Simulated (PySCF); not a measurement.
# C2H7BCl2Si: core binding energies at several levels of theory, part 3 of 4

PySCF 2.14.0. Atoms count from 0.

## Step 6: X-ray photoelectron lines: PBE, X2C

The job: settings as JSON, then the geometry in Å.

```
{"job": {"kind": "xps", "xc": "PBE"}, "charge": 0, "multiplicity": 1}
C     -0.831274     0.564004    -1.078049
C     -0.236340    -0.659318    -0.387281
Si     1.333137    -0.307858     0.617693
B      2.694377     0.523975    -0.626178
Cl     3.736858    -0.483106    -1.609149
Cl     2.783231     2.259307    -0.850582
H     -1.754804     0.311645    -1.622516
H     -1.082260     1.356589    -0.355284
H     -0.132477     1.004314    -1.806872
H     -0.970017    -1.112441     0.301463
H      0.011768    -1.443462    -1.123017
H      1.022891     0.630421     1.743063
H      1.864558    -1.586086     1.187108
```

With the program's defaults for keys left out, this is: delta-SCF UKS PBE, pcX-2 on the ionised atom, pcseg-1 elsewhere, spin-free X2C.

What it wrote:

```text
ground state, core basis on atom 0 (C), 162 functions
  cycle   1  E = -1317.55472667  |g| = 4.80e-01
  cycle   2  E = -1317.42617296  |g| = 8.21e-01
  cycle   3  E = -1317.61751042  |g| = 9.56e-02
  cycle   4  E = -1317.62027978  |g| = 3.56e-02
  cycle   5  E = -1317.62058799  |g| = 1.31e-02
  cycle   6  E = -1317.62063410  |g| = 3.57e-03
  cycle   7  E = -1317.62063699  |g| = 1.06e-03
  cycle   8  E = -1317.62063822  |g| = 1.89e-04
  E(ground) = -1317.62027121 Eh
hole in C 1s of atom 0
  cycle   1  E = -1306.40989834  |g| = 1.52e+00
  cycle   2  E = -1305.46576846  |g| = 2.00e+00
  cycle   3  E = -1306.91534774  |g| = 3.29e-01
  cycle   4  E = -1306.95821101  |g| = 1.01e-01
  cycle   5  E = -1306.96253032  |g| = 5.23e-02
  cycle   6  E = -1306.96403302  |g| = 8.69e-03
  cycle   7  E = -1306.96407427  |g| = 3.95e-03
  cycle   8  E = -1306.96408396  |g| = 1.54e-03
  cycle   9  E = -1306.96408672  |g| = 3.69e-04
  E(ion) = -1306.96372694 Eh   <S^2> = 0.7605   hole on atom = 1.000   binding energy = 289.979 eV
ground state, core basis on atom 1 (C), 162 functions
  cycle   1  E = -1317.62098100  |g| = 7.20e-02
  cycle   2  E = -1317.62089543  |g| = 2.26e-02
  cycle   3  E = -1317.62072636  |g| = 3.39e-02
  cycle   4  E = -1317.62102360  |g| = 1.63e-03
  cycle   5  E = -1317.62102399  |g| = 4.74e-04
  E(ground) = -1317.62090214 Eh
hole in C 1s of atom 1
  cycle   1  E = -1306.40714530  |g| = 1.53e+00
  cycle   2  E = -1305.32252851  |g| = 2.10e+00
  cycle   3  E = -1306.92794307  |g| = 3.40e-01
  cycle   4  E = -1306.97503907  |g| = 1.03e-01
  cycle   5  E = -1306.97951523  |g| = 4.72e-02
  cycle   6  E = -1306.98077334  |g| = 1.38e-02
  cycle   7  E = -1306.98089013  |g| = 2.84e-03
  cycle   8  E = -1306.98089522  |g| = 7.43e-04
  cycle   9  E = -1306.98089649  |g| = 3.29e-04
  E(ion) = -1306.98061100 Eh   <S^2> = 0.7611   hole on atom = 1.000   binding energy = 289.537 eV
ground state, core basis on atom 2 (Si), 173 functions
  cycle   1  E = -1317.68658141  |g| = 2.67e-01
  cycle   2  E = -1317.68656068  |g| = 4.28e-02
  cycle   3  E = -1317.68634826  |g| = 4.40e-02
  cycle   4  E = -1317.68673594  |g| = 1.36e-02
  cycle   5  E = -1317.68678301  |g| = 1.92e-03
  cycle   6  E = -1317.68679055  |g| = 4.33e-04
  E(ground) = -1317.68647495 Eh
hole in Si 1s of atom 2
  cycle   1  E = -1248.87089577  |g| = 4.42e+00
  cycle   2  E = -1248.60973655  |g| = 2.41e+00
  cycle   3  E = -1249.31832126  |g| = 9.92e-01
  cycle   4  E = -1249.79939457  |g| = 5.28e-01
  cycle   5  E = -1249.93170143  |g| = 2.40e-01
  cycle   6  E = -1249.96624840  |g| = 4.00e-02
  cycle   7  E = -1249.96696454  |g| = 1.92e-02
  cycle   8  E = -1249.96715742  |g| = 4.14e-03
  cycle   9  E = -1249.96716625  |g| = 1.14e-03
  cycle  10  E = -1249.96716660  |g| = 4.39e-04
  E(ion) = -1249.96691823 Eh   <S^2> = 0.7515   hole on atom = 1.000   binding energy = 1842.743 eV
hole in Si 2p of atom 2
  cycle   1  E = -1313.45669577  |g| = 1.24e+00
  cycle   2  E = -1313.08534628  |g| = 1.33e+00
  cycle   3  E = -1313.69943144  |g| = 3.78e-01
  cycle   4  E = -1313.77326233  |g| = 1.94e-01
  cycle   5  E = -1313.79270524  |g| = 6.92e-02
  cycle   6  E = -1313.79563782  |g| = 1.33e-02
  cycle   7  E = -1313.79573185  |g| = 3.37e-03
  cycle   8  E = -1313.79573579  |g| = 1.30e-03
  cycle   9  E = -1313.79573968  |g| = 3.65e-04
  E(ion) = -1313.79545808 Eh   <S^2> = 0.7518   hole on atom = 1.002   binding energy = 105.880 eV
  2p3/2 = 105.681 eV   2p1/2 = 106.304 eV
ground state, core basis on atom 3 (B), 162 functions
  cycle   1  E = -1317.61624208  |g| = 6.35e-02
  cycle   2  E = -1317.61532752  |g| = 6.36e-02
  cycle   3  E = -1317.61621787  |g| = 3.50e-02
  cycle   4  E = -1317.61658222  |g| = 4.34e-03
  cycle   5  E = -1317.61658747  |g| = 5.07e-04
  cycle   6  E = -1317.61658778  |g| = 2.14e-04
  E(ground) = -1317.61664359 Eh
hole in B 1s of atom 3
  cycle   1  E = -1309.93345693  |g| = 1.19e+00
  cycle   2  E = -1306.87166439  |g| = 2.55e+00
  cycle   3  E = -1310.26088771  |g| = 4.23e-01
  cycle   4  E = -1309.96155351  |g| = 7.15e-01
  cycle   5  E = -1310.35983580  |g| = 1.54e-01
  cycle   6  E = -1310.37772944  |g| = 7.66e-02
  cycle   7  E = -1310.38086344  |g| = 2.29e-02
  cycle   8  E = -1310.38131197  |g| = 9.12e-03
  cycle   9  E = -1310.38136387  |g| = 4.16e-03
  cycle  10  E = -1310.38137814  |g| = 1.21e-03
  cycle  11  E = -1310.38137860  |g| = 6.07e-04
  cycle  12  E = -1310.38137809  |g| = 3.50e-04
  E(ion) = -1310.38144191 Eh   <S^2> = 0.8114   hole on atom = 1.000   binding energy = 196.880 eV
ground state, core basis on atom 4 (Cl), 173 functions
  cycle   1  E = -1317.80843741  |g| = 4.14e-01
  cycle   2  E = -1317.80855174  |g| = 4.92e-02
  cycle   3  E = -1317.80840333  |g| = 4.19e-02
  cycle   4  E = -1317.80867951  |g| = 1.42e-02
  cycle   5  E = -1317.80874514  |g| = 2.28e-03
  cycle   6  E = -1317.80874522  |g| = 4.65e-04
  E(ground) = -1317.80833079 Eh
hole in Cl 1s of atom 4
  cycle   1  E = -1212.74764531  |g| = 5.56e+00
  cycle   2  E = -1211.70229102  |g| = 2.80e+00
  cycle   3  E = -1208.47037464  |g| = 2.63e+00
  cycle   4  E = -1213.95574789  |g| = 2.94e-01
  cycle   5  E = -1213.82154950  |g| = 5.67e-01
  cycle   6  E = -1214.00747206  |g| = 7.34e-02
  cycle   7  E = -1214.01079884  |g| = 2.76e-02
  cycle   8  E = -1214.01129601  |g| = 1.12e-02
  cycle   9  E = -1214.01136517  |g| = 3.44e-03
  cycle  10  E = -1214.01137086  |g| = 1.17e-03
  cycle  11  E = -1214.01137072  |g| = 2.19e-04
  E(ion) = -1214.01077468 Eh   <S^2> = 0.7509   hole on atom = 1.000   binding energy = 2824.475 eV
hole in Cl 2p of atom 4
  cycle   1  E = -1309.76636090  |g| = 1.67e+00
  cycle   2  E = -1308.50547619  |g| = 1.92e+00
  cycle   3  E = -1309.88332603  |g| = 7.02e-01
  cycle   4  E = -1310.17127627  |g| = 3.38e-01
  cycle   5  E = -1310.22829505  |g| = 1.24e-01
  cycle   6  E = -1310.23582491  |g| = 4.65e-02
  cycle   7  E = -1310.23700055  |g| = 1.51e-02
  cycle   8  E = -1310.23713686  |g| = 4.75e-03
  cycle   9  E = -1310.23715240  |g| = 1.13e-03
  cycle  10  E = -1310.23715059  |g| = 3.73e-04
  E(ion) = -1310.23668922 Eh   <S^2> = 0.7514   hole on atom = 1.001   binding energy = 206.035 eV
  2p3/2 = 205.377 eV   2p1/2 = 207.038 eV
```

Wall time 30 s (1 thread of Arm Neoverse V2, shared host); peak memory 0.63 GiB.

The holes in one table. −ε is the ground-state orbital energy:

```csv
hole,stands for,environment,ΔSCF (eV; 2p as the shell's mean),−ε (eV),⟨S²⟩
C1s on C0,C0,methyl carbon,289.98,269.2,0.761
C1s on C1,C1,sp3 CH2 bonded to Si,289.54,269.3,0.761
Si1s on Si2,Si2,"silicon bonded to C, B, 2 H",1842.74,1783.3,0.751
Si2p on Si2,Si2,"silicon bonded to C, B, 2 H",105.89,93.9,0.752
B1s on B3,B3,"boron bonded to 2 Cl, Si",196.88,179.7,0.811
Cl1s on Cl4,"Cl4, Cl5",chlorine bonded to B,2824.48,2748.9,0.751
Cl2p on Cl4,"Cl4, Cl5",chlorine bonded to B,205.93,190.7,0.751
```

Each hole run stands for the others of its class of like atoms.

With the spin-orbit splitting: Si2 2p3/2 105.68, 2p1/2 106.30 eV; Cl4 2p3/2 205.38, 2p1/2 207.04 eV. The table gives each 2p level as the mean over the whole 2p shell (two parts 2p3/2, one part 2p1/2), which differs a little from the single hole in the log.

## Step 7: Core holes by ΔSCF: HF, X2C

Same as in step 6 but for these lines:

```diff
@@ -1,2 +1,2 @@
-{"job": {"kind": "xps", "xc": "PBE"}, "charge": 0, "multiplicity": 1}
+{"job": {"kind": "xps", "xc": "HF"}, "charge": 0, "multiplicity": 1}
 C     -0.831274     0.564004    -1.078049
```

With the program's defaults for keys left out, this is: delta-SCF UKS HF, pcX-2 on the ionised atom, pcseg-1 elsewhere, spin-free X2C.

What it wrote:

```text
ground state, core basis on atom 0 (C), 162 functions
  cycle   1  E = -1315.41561743  |g| = 4.84e-01
  cycle   2  E = -1315.49307686  |g| = 2.39e-01
  cycle   3  E = -1315.51071473  |g| = 5.60e-02
  cycle   4  E = -1315.51242255  |g| = 7.51e-03
  cycle   5  E = -1315.51246526  |g| = 2.49e-03
  cycle   6  E = -1315.51247010  |g| = 8.03e-04
  cycle   7  E = -1315.51247058  |g| = 2.82e-04
  E(ground) = -1315.51247058 Eh
hole in C 1s of atom 0
  cycle   1  E = -1304.27552608  |g| = 1.49e+00
  cycle   2  E = -1304.63812189  |g| = 7.49e-01
  cycle   3  E = -1304.82210629  |g| = 1.00e-01
  cycle   4  E = -1304.82644262  |g| = 2.09e-02
  cycle   5  E = -1304.82707083  |g| = 1.32e-02
  cycle   6  E = -1304.82746341  |g| = 6.07e-03
  cycle   7  E = -1304.82754904  |g| = 1.94e-03
  cycle   8  E = -1304.82755704  |g| = 4.84e-04
  E(ion) = -1304.82755704 Eh   <S^2> = 0.7868   hole on atom = 1.000   binding energy = 290.751 eV
ground state, core basis on atom 1 (C), 162 functions
  cycle   1  E = -1315.51473497  |g| = 2.58e-02
  cycle   2  E = -1315.51480003  |g| = 3.67e-03
  cycle   3  E = -1315.51480325  |g| = 1.43e-03
  cycle   4  E = -1315.51480381  |g| = 2.35e-04
  E(ground) = -1315.51480381 Eh
hole in C 1s of atom 1
  cycle   1  E = -1304.28245329  |g| = 1.50e+00
  cycle   2  E = -1304.62797610  |g| = 8.07e-01
  cycle   3  E = -1304.84619074  |g| = 1.06e-01
  cycle   4  E = -1304.85119127  |g| = 2.11e-02
  cycle   5  E = -1304.85181920  |g| = 1.28e-02
  cycle   6  E = -1304.85217835  |g| = 6.03e-03
  cycle   7  E = -1304.85226402  |g| = 2.08e-03
  cycle   8  E = -1304.85227288  |g| = 6.43e-04
  cycle   9  E = -1304.85227354  |g| = 2.76e-04
  E(ion) = -1304.85227354 Eh   <S^2> = 0.7870   hole on atom = 1.000   binding energy = 290.142 eV
ground state, core basis on atom 2 (Si), 173 functions
  cycle   1  E = -1315.57956029  |g| = 7.23e-02
  cycle   2  E = -1315.57974204  |g| = 8.12e-03
  cycle   3  E = -1315.57975524  |g| = 3.19e-03
  cycle   4  E = -1315.57975829  |g| = 7.25e-04
  cycle   5  E = -1315.57975858  |g| = 1.58e-04
  E(ground) = -1315.57975858 Eh
hole in Si 1s of atom 2
  cycle   1  E = -1246.64191249  |g| = 4.32e+00
  cycle   2  E = -1247.59244625  |g| = 1.02e+00
  cycle   3  E = -1247.69840953  |g| = 9.15e-02
  cycle   4  E = -1247.70114529  |g| = 2.35e-02
  cycle   5  E = -1247.70146790  |g| = 6.64e-03
  cycle   6  E = -1247.70151661  |g| = 3.01e-03
  cycle   7  E = -1247.70153335  |g| = 1.67e-03
  cycle   8  E = -1247.70154167  |g| = 7.76e-04
  cycle   9  E = -1247.70154365  |g| = 3.11e-04
  E(ion) = -1247.70154365 Eh   <S^2> = 0.7551   hole on atom = 1.000   binding energy = 1847.060 eV
hole in Si 2p of atom 2
  cycle   1  E = -1311.35214511  |g| = 1.21e+00
  cycle   2  E = -1311.64400323  |g| = 4.08e-01
  cycle   3  E = -1311.67809342  |g| = 3.71e-02
  cycle   4  E = -1311.67887170  |g| = 1.66e-02
  cycle   5  E = -1311.67909966  |g| = 6.77e-03
  cycle   6  E = -1311.67918127  |g| = 3.66e-03
  cycle   7  E = -1311.67921571  |g| = 1.78e-03
  cycle   8  E = -1311.67922613  |g| = 6.29e-04
  cycle   9  E = -1311.67922719  |g| = 2.22e-04
  E(ion) = -1311.67922719 Eh   <S^2> = 0.7618   hole on atom = 1.002   binding energy = 106.139 eV
  2p3/2 = 105.947 eV   2p1/2 = 106.541 eV
ground state, core basis on atom 3 (B), 162 functions
  cycle   1  E = -1315.51174838  |g| = 3.24e-02
  cycle   2  E = -1315.51194291  |g| = 8.36e-03
  cycle   3  E = -1315.51196121  |g| = 3.66e-03
  cycle   4  E = -1315.51196533  |g| = 3.62e-04
  E(ground) = -1315.51196533 Eh
hole in B 1s of atom 3
  cycle   1  E = -1307.79269202  |g| = 1.16e+00
  cycle   2  E = -1307.91358319  |g| = 7.98e-01
  cycle   3  E = -1308.19623791  |g| = 1.89e-01
  cycle   4  E = -1308.21551114  |g| = 2.53e-02
  cycle   5  E = -1308.21656082  |g| = 1.37e-02
  cycle   6  E = -1308.21702945  |g| = 7.32e-03
  cycle   7  E = -1308.21719252  |g| = 4.09e-03
  cycle   8  E = -1308.21725132  |g| = 2.13e-03
  cycle   9  E = -1308.21727108  |g| = 1.06e-03
  cycle  10  E = -1308.21727607  |g| = 5.41e-04
  cycle  11  E = -1308.21727759  |g| = 2.75e-04
  E(ion) = -1308.21727759 Eh   <S^2> = 0.7988   hole on atom = 1.000   binding energy = 198.499 eV
ground state, core basis on atom 4 (Cl), 173 functions
  cycle   1  E = -1315.69753999  |g| = 1.15e-01
  cycle   2  E = -1315.69773559  |g| = 9.94e-03
  cycle   3  E = -1315.69774497  |g| = 2.66e-03
  cycle   4  E = -1315.69774632  |g| = 7.26e-04
  cycle   5  E = -1315.69774660  |g| = 2.85e-04
  E(ground) = -1315.69774660 Eh
hole in Cl 1s of atom 4
  cycle   1  E = -1210.47308013  |g| = 5.42e+00
  cycle   2  E = -1211.57386633  |g| = 1.14e+00
  cycle   3  E = -1211.69035599  |g| = 1.06e-01
  cycle   4  E = -1211.69265598  |g| = 1.44e-02
  cycle   5  E = -1211.69275290  |g| = 3.52e-03
  cycle   6  E = -1211.69276508  |g| = 1.29e-03
  cycle   7  E = -1211.69276708  |g| = 5.21e-04
  cycle   8  E = -1211.69276745  |g| = 2.07e-04
  E(ion) = -1211.69276745 Eh   <S^2> = 0.7527   hole on atom = 1.000   binding energy = 2830.120 eV
hole in Cl 2p of atom 4
  cycle   1  E = -1307.65353006  |g| = 1.63e+00
  cycle   2  E = -1308.05699644  |g| = 5.56e-01
  cycle   3  E = -1308.10508299  |g| = 3.00e-02
  cycle   4  E = -1308.10565174  |g| = 1.06e-02
  cycle   5  E = -1308.10575637  |g| = 4.96e-03
  cycle   6  E = -1308.10578926  |g| = 2.11e-03
  cycle   7  E = -1308.10579583  |g| = 8.38e-04
  cycle   8  E = -1308.10579708  |g| = 3.09e-04
  E(ion) = -1308.10579708 Eh   <S^2> = 0.7582   hole on atom = 1.001   binding energy = 206.587 eV
  2p3/2 = 206.033 eV   2p1/2 = 207.639 eV
```

Wall time 42 s (1 thread of Arm Neoverse V2, shared host); peak memory 0.74 GiB.

Binding energies by hole, beside the orbital energy of the ground state; the difference holds orbital relaxation and, for a density functional, its self-interaction error:

```csv
hole,stands for,environment,ΔSCF (eV; 2p as the shell's mean),−ε (eV),⟨S²⟩
C1s on C0,C0,methyl carbon,290.75,305.8,0.787
C1s on C1,C1,sp3 CH2 bonded to Si,290.14,305.6,0.787
Si1s on Si2,Si2,"silicon bonded to C, B, 2 H",1847.06,1875.9,0.755
Si2p on Si2,Si2,"silicon bonded to C, B, 2 H",106.14,115.0,0.762
B1s on B3,B3,"boron bonded to 2 Cl, Si",198.50,210.0,0.799
Cl1s on Cl4,"Cl4, Cl5",chlorine bonded to B,2830.12,2863.3,0.753
Cl2p on Cl4,"Cl4, Cl5",chlorine bonded to B,206.57,218.9,0.758
```

Each hole run stands for the others of its class of like atoms.

With the spin-orbit splitting: Si2 2p3/2 105.95, 2p1/2 106.54 eV; Cl4 2p3/2 206.03, 2p1/2 207.64 eV. The table gives each 2p level as the mean over the whole 2p shell (two parts 2p3/2, one part 2p1/2), which differs a little from the single hole in the log.

## Step 8: X-ray photoelectron lines: SCAN, X2C

Same as in step 7 but for these lines:

```diff
@@ -1,2 +1,2 @@
-{"job": {"kind": "xps", "xc": "HF"}, "charge": 0, "multiplicity": 1}
+{"job": {"kind": "xps", "basis": "pcX-1"}, "charge": 0, "multiplicity": 1}
 C     -0.831274     0.564004    -1.078049
```

Level: delta-SCF UKS SCAN, pcX-1 on the ionised atom, pcseg-1 elsewhere, spin-free X2C.

What it wrote:

```text
ground state, core basis on atom 0 (C), 141 functions
  cycle   1  E = -1318.25423875  |g| = 4.55e-01
  cycle   2  E = -1318.17694677  |g| = 6.81e-01
  cycle   3  E = -1318.31065676  |g| = 7.76e-02
  cycle   4  E = -1318.31242848  |g| = 3.12e-02
  cycle   5  E = -1318.31267602  |g| = 1.16e-02
  cycle   6  E = -1318.31271609  |g| = 2.68e-03
  cycle   7  E = -1318.31271896  |g| = 9.32e-04
  cycle   8  E = -1318.31272013  |g| = 2.27e-04
  E(ground) = -1318.35836062 Eh
hole in C 1s of atom 0
  cycle   1  E = -1307.06834639  |g| = 1.50e+00
  cycle   2  E = -1306.51877415  |g| = 1.71e+00
  cycle   3  E = -1307.58668234  |g| = 3.10e-01
  cycle   4  E = -1307.62413301  |g| = 5.43e-02
  cycle   5  E = -1307.62510089  |g| = 3.42e-02
  cycle   6  E = -1307.62577876  |g| = 9.09e-03
  cycle   7  E = -1307.62583207  |g| = 4.01e-03
  cycle   8  E = -1307.62584117  |g| = 2.18e-03
  cycle   9  E = -1307.62584629  |g| = 8.37e-04
  cycle  10  E = -1307.62584869  |g| = 2.94e-04
  E(ion) = -1307.67051328 Eh   <S^2> = 0.7685   hole on atom = 1.000   binding energy = 290.831 eV
ground state, core basis on atom 1 (C), 141 functions
  cycle   1  E = -1318.31177676  |g| = 4.50e-02
  cycle   2  E = -1318.31142193  |g| = 5.67e-02
  cycle   3  E = -1318.31222706  |g| = 4.55e-03
  cycle   4  E = -1318.31223044  |g| = 3.74e-03
  cycle   5  E = -1318.31223263  |g| = 5.44e-04
  cycle   6  E = -1318.31223169  |g| = 1.33e-04
  E(ground) = -1318.35821494 Eh
hole in C 1s of atom 1
  cycle   1  E = -1307.06630158  |g| = 1.51e+00
  cycle   2  E = -1306.36526248  |g| = 1.82e+00
  cycle   3  E = -1307.59641912  |g| = 3.32e-01
  cycle   4  E = -1307.64106749  |g| = 6.62e-02
  cycle   5  E = -1307.64278315  |g| = 3.12e-02
  cycle   6  E = -1307.64330752  |g| = 1.13e-02
  cycle   7  E = -1307.64338710  |g| = 3.72e-03
  cycle   8  E = -1307.64339725  |g| = 1.34e-03
  cycle   9  E = -1307.64339901  |g| = 6.85e-04
  cycle  10  E = -1307.64340113  |g| = 2.89e-04
  E(ion) = -1307.68733149 Eh   <S^2> = 0.7689   hole on atom = 1.000   binding energy = 290.370 eV
ground state, core basis on atom 2 (Si), 153 functions
  cycle   1  E = -1318.40922101  |g| = 1.82e-01
  cycle   2  E = -1318.40888478  |g| = 5.51e-02
  cycle   3  E = -1318.40852539  |g| = 6.18e-02
  cycle   4  E = -1318.40961620  |g| = 6.38e-03
  cycle   5  E = -1318.40962120  |g| = 1.68e-03
  cycle   6  E = -1318.40962320  |g| = 2.34e-04
  E(ground) = -1318.41350439 Eh
hole in Si 1s of atom 2
  cycle   1  E = -1249.49124091  |g| = 4.35e+00
  cycle   2  E = -1249.62889384  |g| = 2.09e+00
  cycle   3  E = -1250.19780424  |g| = 7.45e-01
  cycle   4  E = -1250.47731043  |g| = 3.61e-01
  cycle   5  E = -1250.54488538  |g| = 1.40e-01
  cycle   6  E = -1250.55692332  |g| = 2.74e-02
  cycle   7  E = -1250.55728537  |g| = 1.09e-02
  cycle   8  E = -1250.55734430  |g| = 4.05e-03
  cycle   9  E = -1250.55735432  |g| = 1.21e-03
  cycle  10  E = -1250.55735505  |g| = 2.90e-04
  E(ion) = -1250.56795424 Eh   <S^2> = 0.7523   hole on atom = 1.000   binding energy = 1846.171 eV
hole in Si 2p of atom 2
  cycle   1  E = -1314.14590340  |g| = 1.23e+00
  cycle   2  E = -1314.00256438  |g| = 1.10e+00
  cycle   3  E = -1314.41553322  |g| = 2.99e-01
  cycle   4  E = -1314.46413713  |g| = 1.38e-01
  cycle   5  E = -1314.47421513  |g| = 4.52e-02
  cycle   6  E = -1314.47551330  |g| = 7.52e-03
  cycle   7  E = -1314.47553950  |g| = 3.40e-03
  cycle   8  E = -1314.47554627  |g| = 9.85e-04
  cycle   9  E = -1314.47554597  |g| = 2.87e-04
  E(ion) = -1314.48923820 Eh   <S^2> = 0.7519   hole on atom = 1.002   binding energy = 106.785 eV
  2p3/2 = 106.574 eV   2p1/2 = 107.194 eV
ground state, core basis on atom 3 (B), 141 functions
  cycle   1  E = -1318.30830311  |g| = 3.64e-02
  cycle   2  E = -1318.30812240  |g| = 3.90e-02
  cycle   3  E = -1318.30860059  |g| = 1.21e-02
  cycle   4  E = -1318.30864069  |g| = 3.19e-03
  cycle   5  E = -1318.30864560  |g| = 4.35e-04
  E(ground) = -1318.35714947 Eh
hole in B 1s of atom 3
  cycle   1  E = -1310.60338589  |g| = 1.17e+00
  cycle   2  E = -1308.09688072  |g| = 2.27e+00
  cycle   3  E = -1310.90665237  |g| = 4.40e-01
  cycle   4  E = -1310.86881011  |g| = 4.73e-01
  cycle   5  E = -1310.99005028  |g| = 3.85e-01
  cycle   6  E = -1311.03068285  |g| = 1.20e-01
  cycle   7  E = -1311.03411557  |g| = 1.22e-01
  cycle   8  E = -1310.92904958  |g| = 6.67e-01
  cycle   9  E = -1311.03844239  |g| = 6.44e-02
  cycle  10  E = -1311.03921295  |g| = 4.76e-02
  cycle  11  E = -1311.03979917  |g| = 2.69e-02
  cycle  12  E = -1311.04016039  |g| = 1.59e-02
  cycle  13  E = -1311.04024413  |g| = 5.90e-03
  cycle  14  E = -1311.04025715  |g| = 3.06e-03
  cycle  15  E = -1311.04025694  |g| = 1.79e-03
  cycle  16  E = -1311.04025975  |g| = 6.06e-04
  cycle  17  E = -1311.04025973  |g| = 2.80e-04
  E(ion) = -1311.08426532 Eh   <S^2> = 0.8720   hole on atom = 1.000   binding energy = 197.905 eV
ground state, core basis on atom 4 (Cl), 153 functions
  cycle   1  E = -1318.49387877  |g| = 3.13e-01
  cycle   2  E = -1318.49402081  |g| = 2.49e-02
  cycle   3  E = -1318.49398991  |g| = 1.54e-02
  cycle   4  E = -1318.49403580  |g| = 1.18e-02
  cycle   5  E = -1318.49406661  |g| = 8.93e-04
  cycle   6  E = -1318.49406769  |g| = 3.70e-04
  E(ground) = -1318.52427712 Eh
hole in Cl 1s of atom 4
  cycle   1  E = -1213.27175212  |g| = 5.47e+00
  cycle   2  E = -1213.64858467  |g| = 2.16e+00
  cycle   3  E = -1214.09616432  |g| = 8.54e-01
  cycle   4  E = -1214.39167528  |g| = 4.48e-01
  cycle   5  E = -1214.50455762  |g| = 1.60e-01
  cycle   6  E = -1214.51907754  |g| = 3.71e-02
  cycle   7  E = -1214.51976551  |g| = 1.44e-02
  cycle   8  E = -1214.51989685  |g| = 2.83e-03
  cycle   9  E = -1214.51990172  |g| = 1.21e-03
  cycle  10  E = -1214.51990159  |g| = 3.59e-04
  E(ion) = -1214.55782990 Eh   <S^2> = 0.7521   hole on atom = 1.000   binding energy = 2829.071 eV
hole in Cl 2p of atom 4
  cycle   1  E = -1310.40579199  |g| = 1.70e+00
  cycle   2  E = -1310.30736516  |g| = 1.28e+00
  cycle   3  E = -1310.73802120  |g| = 4.31e-01
  cycle   4  E = -1310.84663444  |g| = 1.99e-01
  cycle   5  E = -1310.86962722  |g| = 4.68e-02
  cycle   6  E = -1310.87086335  |g| = 1.08e-02
  cycle   7  E = -1310.87093945  |g| = 2.75e-03
  cycle   8  E = -1310.87094230  |g| = 1.22e-03
  cycle   9  E = -1310.87094364  |g| = 4.67e-04
  E(ion) = -1310.91053436 Eh   <S^2> = 0.7515   hole on atom = 1.001   binding energy = 207.180 eV
  2p3/2 = 206.582 eV   2p1/2 = 208.224 eV
```

It took 39 s on 1 thread of Arm Neoverse V2, shared host; peak memory 0.54 GiB.

The holes in one table. −ε is the ground-state orbital energy:

```csv
hole,stands for,environment,ΔSCF (eV; 2p as the shell's mean),−ε (eV),⟨S²⟩
C1s on C0,C0,methyl carbon,290.83,273.6,0.768
C1s on C1,C1,sp3 CH2 bonded to Si,290.37,273.6,0.769
Si1s on Si2,Si2,"silicon bonded to C, B, 2 H",1846.17,1793.2,0.752
Si2p on Si2,Si2,"silicon bonded to C, B, 2 H",106.78,96.1,0.752
B1s on B3,B3,"boron bonded to 2 Cl, Si",197.91 (doubtful),182.7,0.872
Cl1s on Cl4,"Cl4, Cl5",chlorine bonded to B,2829.07,2764.3,0.752
Cl2p on Cl4,"Cl4, Cl5",chlorine bonded to B,207.13,194.1,0.751
```

Each hole run stands for the others of its class of like atoms.

Doubtful: the ion did not converge, its hole moved, or its ⟨S²⟩ is well above 0.75.

With the spin-orbit splitting: Si2 2p3/2 106.57, 2p1/2 107.19 eV; Cl4 2p3/2 206.58, 2p1/2 208.22 eV. The table gives each 2p level as the mean over the whole 2p shell (two parts 2p3/2, one part 2p1/2), which differs a little from the single hole in the log.

(Part 3 of 4 ends here.)
